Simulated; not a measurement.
# SeS3: a trial structure relaxed, part 3 of 3

Aim: relax SeS3 from this start, BiF3 (D0_3) type (Fm-3m, No. 225), and see where it ends.

DFT PBE, scalar-relativistic, plane waves, PAW.

### 5 Full relaxation

input.yaml reads:

```yaml
crystal:
  lattice:
    - [0.0, 3.2344312286, 3.2344312286]
    - [3.2344312286, 0.0, 3.2344312286]
    - [3.2344312286, 3.2344312286, 0.0]
  atoms:
    - { symbol: Se, position: [0.0, 0.0, 0.0] }
    - { symbol: S, position: [0.5, 0.5, 0.5] }
    - { symbol: S, position: [0.25, 0.25, 0.25] }
    - { symbol: S, position: [0.75, 0.75, 0.75] }
basis:
  ecutwfc: 420
kpoints:
  mp_grid: { grid: [12, 12, 12] }
hamiltonian:
  xc: pbe
scf:
  occupations: { method: gaussian, width: 0.1 }
output:
  forces: true
  stress: true
  eigenvalues: true
relax:
  adjacent_minimum: "off"
  f_tol: 0.01
  max_steps: 80
  cell: { stress_tol: 0.05 }
```

Started as:

```bash
$ dft run input.yaml --threads 1 --pin off --max-ram 2560MiB --backend cpu --events-out ev --progress --plain --runs-dir out
```

Log:

```text
Warning: RAYON_NUM_THREADS=1 ignored (pool sized by the plan → 1); use --threads N
Engine: dft, x86_64-unknown-linux-gnu
Pseudopotentials: kind: paw
Pseudopotential: Se, paw, valence charge 16, recommended cutoff 420 eV (normal), Se.paw
Pseudopotential: S, paw, valence charge 6, recommended cutoff 420 eV (normal), S.paw
Functional definition: PBE
  parameter kappa = 0.804
  parameter beta = 0.06672455060314922
  exchange = pbe_x(kappa = kappa, mu = beta*pi^2/3)
  correlation = pbe_c(beta = beta)
Crystal: 4 atoms, lattice volume = 67.674 Å³
Basis set: ecut = 420 eV, 1363 PW (Γ), exchange–correlation on 64×64×64 points (8 copies of the dense FFT grid, shifted against one another)
Bands: 21, of which v1, the nominal top of the filled ones, is band 17 counted from 1 (16 counted from 0)
Symmetry: 48 space group operations
Space group: Fm-3m (ITA 225), of the structure as read, at distance tolerance 4.1e-5 Å
k-points: 72 of 1728
Non-local potential: Se, projectors of the file, l = 0: 2, l = 1: 2, l = 2: 3, l = 3: 1
Non-local potential: S, projectors of the file, l = 0: 2, l = 1: 2, l = 2: 2
PAW form: soft (Blöchl's): semilocal exchange-correlation on the pseudo side does not see the compensation charge
PAW one-centre angular grid: Se, 590 points (default); XC on 64 Gauss nodes
PAW one-centre angular grid: S, 110 points (default); XC on 64 Gauss nodes
Initial density: superposition of atomic densities (neutral atoms: chi_scale 0, normalization atom), corrected by the library's trained network
Initial wavefunctions: pseudopotential atomic-orbital guess
Functional: x = pbe(κ = 0.804, μ = 0.2195149727645171), c = pbe(β = 0.06672455060314922)
SCF iter   1: F=—  HF=-8171.447855 eV  |F-HF|=—  |Δ(HF+E_count)|=         —  Δρ=2.68e-3  dr2=9.99e-3  ethr=1.77e-3  ⟨swp⟩=5.8  Hψ=6930  notcnv=0
preconditioner: auto → Kerker (q_TF=auto, 2.433 Å⁻¹)  [metal: Δε(μ)=0.025 eV  Ē_g=7.814 eV  σ=0.100 eV  W_gap=0.14  n_scr=14 (ndim 8)  ℏωp=22.1 eV  f_vac=0.000  D(μ)=2.34/eV (n_scr^D=14)]
SCF iter   2: F=—  HF=-8171.445157 eV  |F-HF|=—  |Δ(HF+E_count)|=   2.70e-3  Δρ=1.51e-3  dr2=3.40e-3  ethr=2.94e-5  ⟨swp⟩=1.8  Hψ=2225  notcnv=0
SCF iter   3: F=—  HF=-8171.445064 eV  |F-HF|=—  |Δ(HF+E_count)|=   9.26e-5  Δρ=2.36e-4  dr2=9.34e-5  ethr=9.99e-6  ⟨swp⟩=1.0  Hψ=1512  notcnv=0
SCF iter   4: F=—  HF=-8171.445023 eV  |F-HF|=—  |Δ(HF+E_count)|=   4.08e-5  Δρ=8.26e-5  dr2=4.71e-6  ethr=2.75e-7  ⟨swp⟩=2.1  Hψ=2527  notcnv=0
SCF iter   5: F=—  HF=-8171.445024 eV  |F-HF|=—  |Δ(HF+E_count)|=   3.87e-7  Δρ=1.89e-5  dr2=1.56e-7  ethr=1.38e-8  ⟨swp⟩=2.5  Hψ=2709  notcnv=0
SCF iter   6: F=-8171.445024 eV  HF=-8171.445024 eV  |F-HF|=3.93e-10  |Δ(HF+E_count)|=   9.41e-8  Δρ=7.08e-6  dr2=2.20e-8  ethr=2.94e-10  ⟨swp⟩=4.0  Hψ=5123  notcnv=0
SCF 1 converged in 6 iterations: F = -8171.445024 eV  dr2 = 2.20e-8
relax step   1: F+E_penalty+E_count = -8171.44502366 eV  Δ(F+E_penalty+E_count) = +0.000e0 eV  max|allowed force component| = 5.782e-18 eV/Å  Δτ_max = 0.0000 Å  P = -0.294 GPa  Ω = 67.674 Å³  (6 SCF iters, dr2 threshold 1.00e-7 eV, accepted)
Crystal: 4 atoms, lattice volume = 67.326 Å³
Initial density: handed on by an earlier stage of this run
Initial wavefunctions: those handed on with the density
iter 1 solved again at ethr=7.37e-8 eV; its pass at ethr=3.10e-3 eV (dr2=2.51e-5 eV) is discarded
SCF iter   1: F=—  HF=-8171.445262 eV  |F-HF|=—  |Δ(HF+E_count)|=         —  Δρ=1.54e-4  dr2=2.30e-5  ethr=7.37e-8  ⟨swp⟩=2.1  Hψ=8053  notcnv=0
preconditioner: auto → Kerker (q_TF=auto, 2.435 Å⁻¹)  [metal: Δε(μ)=0.023 eV  Ē_g=7.844 eV  σ=0.100 eV  W_gap=0.13  n_scr=14 (ndim 8)  ℏωp=22.2 eV  f_vac=0.000  D(μ)=2.37/eV (n_scr^D=14)]
SCF iter   2: F=—  HF=-8171.445237 eV  |F-HF|=—  |Δ(HF+E_count)|=   2.48e-5  Δρ=9.67e-5  dr2=9.19e-6  ethr=6.76e-8  ⟨swp⟩=1.0  Hψ=1512  notcnv=0
iter 3 did not close the SCF: its close was put off for the readings that it lacked (scf_convergence_deferred on its scf_iter line)
SCF iter   3: F=-8171.445236 eV  HF=-8171.445236 eV  |F-HF|=3.11e-8  |Δ(HF+E_count)|=   7.00e-7  Δρ=1.15e-5  dr2=6.07e-8  ethr=2.70e-8  ⟨swp⟩=2.2  Hψ=2319  notcnv=0
iter 4 did not close the SCF: its close was put off for the readings that it lacked (scf_convergence_deferred on its scf_iter line)
SCF iter   4: F=-8171.445236 eV  HF=-8171.445236 eV  |F-HF|=4.87e-9  |Δ(HF+E_count)|=   6.54e-9  Δρ=5.54e-6  dr2=1.53e-8  ethr=1.79e-10  ⟨swp⟩=2.3  Hψ=2660  notcnv=0
iter 5 did not close the SCF: its close was put off for the readings that it lacked (scf_convergence_deferred on its scf_iter line)
SCF iter   5: F=-8171.445236 eV  HF=-8171.445236 eV  |F-HF|=2.00e-11  |Δ(HF+E_count)|=   8.76e-9  Δρ=8.27e-7  dr2=3.24e-10  ethr=4.49e-11  ⟨swp⟩=2.4  Hψ=2472  notcnv=0
SCF iter   6: F=-8171.445236 eV  HF=-8171.445236 eV  |F-HF|=0.00e0  |Δ(HF+E_count)|=  3.00e-11  Δρ=1.63e-7  dr2=1.48e-11  ethr=1.00e-12  ⟨swp⟩=1.0  Hψ=4185  notcnv=0
SCF 2 converged in 6 iterations: F = -8171.445236 eV  dr2 = 1.48e-11
relax step   2: F+E_penalty+E_count = -8171.44523637 eV  Δ(F+E_penalty+E_count) = -2.127e-4 eV  max|allowed force component| = 7.864e-17 eV/Å  Δτ_max = 0.0000 Å  P = +0.120 GPa  Ω = 67.326 Å³  energy of the carried Pulay correction = +2.103e-5 eV  (6 SCF iters, dr2 threshold 2.16e-7 eV, accepted)
Crystal: 4 atoms, lattice volume = 67.426 Å³
iter 1 solved again at ethr=6.42e-9 eV; its pass at ethr=3.10e-3 eV (dr2=2.18e-6 eV) is discarded
SCF iter   1: F=—  HF=-8171.445292 eV  |F-HF|=—  |Δ(HF+E_count)|=         —  Δρ=4.53e-5  dr2=2.01e-6  ethr=6.42e-9  ⟨swp⟩=2.0  Hψ=8052  notcnv=0
preconditioner: auto → Kerker (q_TF=auto, 2.434 Å⁻¹)  [metal: Δε(μ)=0.022 eV  Ē_g=7.835 eV  σ=0.100 eV  W_gap=0.13  n_scr=14 (ndim 8)  ℏωp=22.2 eV  f_vac=0.000  D(μ)=2.37/eV (n_scr^D=14)]
SCF iter   2: F=—  HF=-8171.445268 eV  |F-HF|=—  |Δ(HF+E_count)|=   2.42e-5  Δρ=2.84e-5  dr2=7.92e-7  ethr=5.90e-9  ⟨swp⟩=1.0  Hψ=1512  notcnv=0
iter 3 did not close the SCF: its close was put off for the readings that it lacked (scf_convergence_deferred on its scf_iter line)
SCF iter   3: F=-8171.445268 eV  HF=-8171.445268 eV  |F-HF|=2.16e-9  |Δ(HF+E_count)|=   6.25e-8  Δρ=3.34e-6  dr2=5.50e-9  ethr=2.33e-9  ⟨swp⟩=2.1  Hψ=2301  notcnv=0
iter 4 did not close the SCF: its close was put off for the readings that it lacked (scf_convergence_deferred on its scf_iter line)
SCF iter   4: F=-8171.445268 eV  HF=-8171.445268 eV  |F-HF|=4.17e-10  |Δ(HF+E_count)|=  1.54e-10  Δρ=1.54e-6  dr2=1.23e-9  ethr=1.62e-11  ⟨swp⟩=2.2  Hψ=2665  notcnv=0
iter 5 did not close the SCF: its close was put off for the readings that it lacked (scf_convergence_deferred on its scf_iter line)
SCF iter   5: F=-8171.445268 eV  HF=-8171.445268 eV  |F-HF|=9.09e-13  |Δ(HF+E_count)|=  7.75e-10  Δρ=2.79e-7  dr2=3.56e-11  ethr=3.63e-12  ⟨swp⟩=2.9  Hψ=2827  notcnv=0
SCF iter   6: F=-8171.445268 eV  HF=-8171.445268 eV  |F-HF|=9.09e-13  |Δ(HF+E_count)|=  7.28e-12  Δρ=4.54e-8  dr2=1.09e-12  ethr=1.00e-12  ⟨swp⟩=1.0  Hψ=3312  notcnv=0
SCF 3 converged in 6 iterations: F = -8171.445268 eV  dr2 = 1.09e-12
relax step   3: F+E_penalty+E_count = -8171.44526766 eV  Δ(F+E_penalty+E_count) = -3.129e-5 eV  max|allowed force component| = 4.626e-17 eV/Å  Δτ_max = 0.0000 Å  P = -0.001 GPa  Ω = 67.426 Å³  energy of the carried Pulay correction = +1.495e-5 eV  (6 SCF iters, dr2 threshold 3.60e-8 eV, accepted)
Initial wavefunctions: pseudopotential atomic-orbital guess (no wavefunctions were taken with the density)
iter 1 solved again at ethr=4.78e-8 eV; its pass at ethr=3.10e-3 eV (dr2=1.62e-5 eV) is discarded
SCF iter   1: F=—  HF=-8171.445277 eV  |F-HF|=—  |Δ(HF+E_count)|=         —  Δρ=1.29e-6  dr2=1.71e-10  ethr=4.78e-8  ⟨swp⟩=3.1  Hψ=11386  notcnv=0
eigensolver tolerance schedule: the retry pair's looser diagonalisation over-reported the residual by 95131.55 of it (diagonalisation noise at an unbounded share of the residual, at the tolerance the schedule requests for it); recorded, not acted on — ethr = c·dr2/N_el stays at c = 1.0e-1
preconditioner: auto → Kerker (q_TF=auto, 2.434 Å⁻¹)  [metal: Δε(μ)=0.023 eV  Ē_g=7.835 eV  σ=0.100 eV  W_gap=0.13  n_scr=14 (ndim 8)  ℏωp=22.2 eV  f_vac=0.000  D(μ)=2.37/eV (n_scr^D=14)]
SCF iter   2: F=—  HF=-8171.445254 eV  |F-HF|=—  |Δ(HF+E_count)|=   2.25e-5  Δρ=8.91e-7  dr2=1.45e-10  ethr=1.00e-12  ⟨swp⟩=3.3  Hψ=3500  notcnv=0
iter 3 did not close the SCF: its close was put off for the readings that it lacked (scf_convergence_deferred on its scf_iter line)
SCF iter   3: F=-8171.445254 eV  HF=-8171.445254 eV  |F-HF|=6.37e-11  |Δ(HF+E_count)|=  2.74e-10  Δρ=4.30e-7  dr2=3.13e-11  ethr=1.00e-12  ⟨swp⟩=1.0  Hψ=1512  notcnv=0
iter 4 did not close the SCF: its close was put off for the readings that it lacked (scf_convergence_deferred on its scf_iter line)
SCF iter   4: F=-8171.445254 eV  HF=-8171.445254 eV  |F-HF|=1.82e-12  |Δ(HF+E_count)|=  7.00e-11  Δρ=3.40e-8  dr2=5.65e-13  ethr=1.00e-12  ⟨swp⟩=1.0  Hψ=1512  notcnv=0
iter 5 did not close the SCF: its close was put off for the readings that it lacked (scf_convergence_deferred on its scf_iter line)
SCF iter   5: F=-8171.445254 eV  HF=-8171.445254 eV  |F-HF|=9.09e-13  |Δ(HF+E_count)|=  9.09e-13  Δρ=9.89e-9  dr2=4.23e-14  ethr=1.00e-12  ⟨swp⟩=1.0  Hψ=1512  notcnv=0
iter 6 did not close the SCF: its close was put off for the readings that it lacked (scf_convergence_deferred on its scf_iter line)
SCF iter   6: F=-8171.445254 eV  HF=-8171.445254 eV  |F-HF|=9.09e-13  |Δ(HF+E_count)|=  1.82e-12  Δρ=2.63e-9  dr2=6.29e-15  ethr=1.00e-12  ⟨swp⟩=1.0  Hψ=1512  notcnv=0
SCF iter   7: F=-8171.445254 eV  HF=-8171.445254 eV  |F-HF|=1.82e-12  |Δ(HF+E_count)|=  2.73e-12  Δρ=5.92e-10  dr2=1.91e-16  ethr=1.00e-12  ⟨swp⟩=1.1  Hψ=3327  notcnv=0
SCF 4 converged in 7 iterations: F = -8171.445254 eV  dr2 = 1.91e-16
relax step   4: F+E_penalty+E_count = -8171.44525421 eV  Δ(F+E_penalty+E_count) = +1.345e-5 eV  max|allowed force component| = 4.452e-17 eV/Å  Δτ_max = 0.0000 Å  P = -0.001 GPa  Ω = 67.426 Å³  stress off target by 7.51e-4 GPa  SCF on the basis re-selected at this cell (its energy is not comparable with the rows above)  (7 SCF iters)
basis re-selected at this cell: Δ(F+E_penalty+E_count) = +1.345e-5 eV, ΔP = +0.000 GPa vs the last step (what re-selecting the basis moved, of the pressure what is left beyond the Pulay correction that the steps carried, after the strain that the cell walked since its last selection, with what the two solves' SCF thresholds leave and, on support functions, any second-order correction that the steps lacked; it is no measure of the basis error at this ecutwfc). This SCF's stress stands 7.51e-4 GPa from its target on what of the cell is left free (relax.cell.stress_tol is 5.00e-2 GPa) and its largest allowed force component is 4.45e-17 eV/Å (relax.f_tol is 1.00e-2 eV/Å): within both
SCF converged after 7 iterations
Free energy (F): -8171.445254 eV
Harris-Foulkes:  -8171.445254 eV  (|F-HF|=1.82e-12)
Internal energy: -8171.433404 eV  (E = F + TS)
E sigma→0 (E₀):  -8171.439329 eV
Entropy (-TS):   -0.011851 eV (-2.963 meV/atom)
Fermi energy:    9.807199 eV
--- Per-component energies (eV) ---
  E_band       = -311.025985
  E_kinetic    = 428.514334
  E_local      = -2596.282529  (includes V_loc(G=0)·N_el)
  E_nonlocal   = -504.947556
  E_hartree    = 1258.020267
  E_xc         = -391.267662
  E_vxc        = -355.189691  (∫ρ·V_xc dr)
  E_paw        = -3713.292152  (= ΣΔE_a)
  E_vpaw       = 200.839528  (= ΣTr[D̂ρ^β])
  E_aug_tail   = -0.000603  (compensation charges beyond the density's cutoff)
  E_ewald      = -2652.177501
  E_smearing   = -0.011851  (= −TS)
  E_closure    = -0.000000  (closes the sum)
  Σ components = -8171.445254   (vs F -8171.445254, Δ=0.00e0)
--- Forces (eV/Å), atoms counted from 1 ---
  atom   1  Se     0.00000000     0.00000000     0.00000000
  atom   2  S      0.00000000    -0.00000000    -0.00000000
  atom   3  S      0.00000000    -0.00000000     0.00000000
  atom   4  S     -0.00000000     0.00000000    -0.00000000
  max |Σ_I F_I| component: 1.16e-17 eV/Å
--- Stress (GPa, compression-positive) ---
       -0.000751       0.000000       0.000000
        0.000000      -0.000751       0.000000
        0.000000      -0.000000      -0.000751
  P = ⅓ Tr σ = -0.0008 GPa (-0.008 kbar)
--- Band table (eV; the first three rows and the last of 72) ---
  k-point 0: bands = ["-39.1271", "-39.1271", "-39.1242", "-39.1242", "-39.1242", "-6.8475", "-1.8226", "-1.6977", "0.2600", "5.7521", "5.7521", "5.7521", "5.7651", "5.7651", "5.7651", "6.4000", "6.4000", "6.4000", "12.9028", "12.9028", "12.9028"]
  k-point 1: bands = ["-39.1271", "-39.1271", "-39.1242", "-39.1242", "-39.1242", "-6.7851", "-1.8872", "-1.7520", "0.1415", "4.9403", "5.3130", "5.3130", "6.2645", "6.2645", "6.3513", "6.3513", "6.6184", "6.9103", "12.5441", "12.8435", "12.8435"]
  k-point 2: bands = ["-39.1271", "-39.1271", "-39.1242", "-39.1242", "-39.1242", "-6.5989", "-2.1400", "-1.8548", "-0.1625", "4.5560", "4.9818", "4.9818", "6.0362", "6.0362", "6.9800", "6.9800", "7.2399", "8.2484", "11.6357", "12.6570", "12.6570"]
  k-point 71: bands = ["-39.1271", "-39.1271", "-39.1241", "-39.1241", "-39.1241", "-3.9025", "-3.3197", "-3.3197", "-3.1733", "4.5682", "4.6483", "4.6483", "4.8221", "9.2097", "9.2131", "9.5654", "9.5654", "10.8391", "10.9713", "10.9713", "11.2153"]
--- Relaxed structure (3 steps of the walk, 3 accepted, 1 SCFs on fresh bases) ---
  F+E_penalty+E_count = -8171.44525421 eV   max|allowed force component| = 4.452e-17 eV/Å   (the final SCF, on the basis selected at the relaxed cell)
  cell:  # Å, volume = 67.4263 Å³
    - [-2.8163872759950235e-35, 3.2304754660093904, 3.23047546600939]
    - [3.23047546600939, -1.491789585412205e-34, 3.23047546600939]
    - [3.23047546600939, 3.2304754660093904, -1.3375351586350926e-34]
  atoms:
    - { symbol: Se, position: [-5.691035194221392e-35, 4.0958129827902333e-35, 4.510246092245427e-35] }
    - { symbol: S, position: [0.5000000000000001, 0.4999999999999999, 0.5] }
    - { symbol: S, position: [0.25000000000000006, 0.24999999999999994, 0.25] }
    - { symbol: S, position: [0.7500000000000002, 0.75, 0.7500000000000003] }
```

Run time: 11 s. Hardware: 1 thread of Intel Xeon 6975P-C (Granite Rapids), shared host; peak memory 0.45 GiB.

The steps of the relaxation:

| step | E - E(step 1) (eV/cell) | largest force component (eV/Å) | pressure (GPa) | volume (Å³) |
| --- | --- | --- | --- | --- |
| 1 | 0.0000 | 0.0000 | -0.29 | 67.67 |
| 2 | -0.0002 | 0.0000 | 0.12 | 67.33 |
| 3 | -0.0002 | 0.0000 | 0.00 | 67.43 |
| 4 | -0.0002 | 0.0000 | 0.00 | 67.43 |

Step 1 is the start. Step 4 repeats the geometry before it on a plane-wave basis chosen anew for that cell, so its energy need not be comparable with the rows above.

Lengths and angles in the start's conventional setting:

|  | before | after | change |
| --- | --- | --- | --- |
| a (Å) | 6.469 | 6.461 | -0.1 % |
| b (Å) | 6.469 | 6.461 | -0.1 % |
| c (Å) | 6.469 | 6.461 | -0.1 % |
| volume (Å³/atom) | 16.92 | 16.86 | -0.4 % |
| shortest distance (Å) | 2.801 | 2.798 | -0.1 % |
| space group (0.01 Å) | Fm-3m | Fm-3m | same |

Forces and stress were held to the start's 48 operations: a distortion of lower symmetry was not tested.

### 6 The same system, input altered

input.yaml reads:

```yaml
crystal:
  lattice:
    - [0.0, 3.230475466, 3.230475466]
    - [3.230475466, 0.0, 3.230475466]
    - [3.230475466, 3.230475466, 0.0]
  atoms:
    - { symbol: Se, position: [0.0, 0.0, 0.0] }
    - { symbol: S, position: [0.5, 0.5, 0.5] }
    - { symbol: S, position: [0.25, 0.25, 0.25] }
    - { symbol: S, position: [0.75, 0.75, 0.75] }
basis:
  ecutwfc: 420
kpoints:
  mp_grid: { grid: [12, 12, 12] }
hamiltonian:
  xc: pbe
  pseudopotentials: { kind: nc }
scf:
  occupations: { method: gaussian, width: 0.1 }
  max_iter: 50
output:
  forces: true
  eigenvalues: true
  stress: true
magnetization:
  spin_polarized: true
  spin_orbit: true
```

Started as:

```bash
$ dft run input.yaml --threads 1 --pin off --max-ram 2560MiB --backend cpu --events-out ev --progress --plain --runs-dir out
```

Log:

```text
Error: 2 input errors — fix all and re-run
  1. inconsistent input (magnetization.spin_orbit, magnetization.noncollinear): true requires noncollinear: true — spin–orbit coupling acts on 2-spinor wavefunctions; set both flags
  2. inconsistent input (magnetization.spin_orbit, hamiltonian.pseudopotentials.kind): true requires a fully-relativistic hamiltonian.pseudopotentials.kind (nc_fr or paw_fr), or kind: all_electron without datasets and paw, which then solves Dirac's equation on LAPW. paw_fr resolves this project's PAW files (source: dft) by j as it reads them
```

It took 0.03 s on 1 thread of Intel Xeon 6975P-C (Granite Rapids), shared host; peak memory 0.039 GiB.

### 7 Reading the log

The run ended at the input check. The line that matters: «2 input errors — fix all and re-run 1. inconsistent input (magnetization.spin_orbit, magnetization.noncollinear): true requires noncollinear: true — spin–orbit coupling acts on 2-spinor wavefunctions; set both flags»

Look at the input: magnetization.spin_orbit is true. Spin-orbit coupling was asked of a set-up that can't carry it.

Fix: delete magnetization.spin_orbit (the default then holds).

### 8 Results

This closing draws on all 3 parts. Changes of volume or cell count from the first structure of part 1.

Formation energies count from the elements, computed with the same settings in runs not shown here.

| quantity | value |
| --- | --- |
| cell (conventional) | a = 6.461 Å, b = 6.461 Å, c = 6.461 Å, α = 90.00°, β = 90.00°, γ = 90.00° |
| space group | Fm-3m (No. 225) |
| volume | 16.86 Å³/atom |
| gap on the mesh | none (metal) |
| formation energy from the elements | +0.955 eV/atom |

**Reading.** The space group stayed Fm-3m, and from the first guess the volume went from 25.49 to 16.86 Å³/atom. The formation energy of +0.95 eV/atom is positive, so the elements lie lower than this structure; another structure of the compound can lie lower. The final runs have no spin polarisation, so no magnetic state was tried and one may lie lower.
